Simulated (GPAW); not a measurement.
Zr3MoC:

```
Zr Mo C
1.0
     4.94251    0.00000    0.00000
     0.00000    4.94251    0.00000
     0.00000    0.00000    4.94251
Zr Mo C
3 1 1
Direct
  0.50000 0.00000 0.00000
  0.00000 0.50000 0.00000
  0.00000 0.00000 0.50000
  0.00000 0.00000 0.00000
  0.50000 0.50000 0.50000
```

The cell was built by a generator and needn't be a form met in nature.

```yaml
Program: GPAW 26.7.0
Task: relaxation of cell and atoms
Functional: PBE
Dispersion: D3(BJ)
Potentials_or_basis: GPAW PAW data sets (gpaw-data 1.2.1)
Cutoff: 800 eV
Basis: pw
k_mesh: 5 × 5 × 5
Occupations: fermi-dirac, width 0.05 eV
Spin: no spin polarisation
```

At the start: pressure -2.7 GPa; volume 24.15 Å³/atom.

Q: How do energy, volume and symmetry change on relaxing?

A: Over 3 steps the energy falls by 7.4 meV/atom and the volume is 23.26 Å³/atom (-3.7 %); space group Pm-3m (No. 221, to 0.05 Å).

Step by step:
```tsv
step	energy change (eV)	largest force (eV/Å)	pressure (GPa)	volume (Å³)
1	0.0000	0.0000	-2.70	120.74
2	-0.0067	0.0000	-2.45	120.32
3	-0.0371	0.0000	0.05	116.31
```

Final structure:
```
Zr Mo C
1.0
     4.88132    0.00000    0.00000
     0.00000    4.88132    0.00000
     0.00000    0.00000    4.88132
Zr Mo C
3 1 1
Direct
  0.50000 0.00000 0.00000
  0.00000 0.50000 0.00000
  0.00000 0.00000 0.50000
  0.00000 0.00000 0.00000
  0.50000 0.50000 0.50000
```

Caveat: the real-space grid changes only in steps as the cell moves; pairwise dispersion overbinds metals, which lowers pressure and volume.

Timing: the PBE+D3(BJ) cell relaxation behind this (5 atoms in its input) took 2.9 min on one thread of Arm Neoverse V2. The host was shared, so the time is rough.
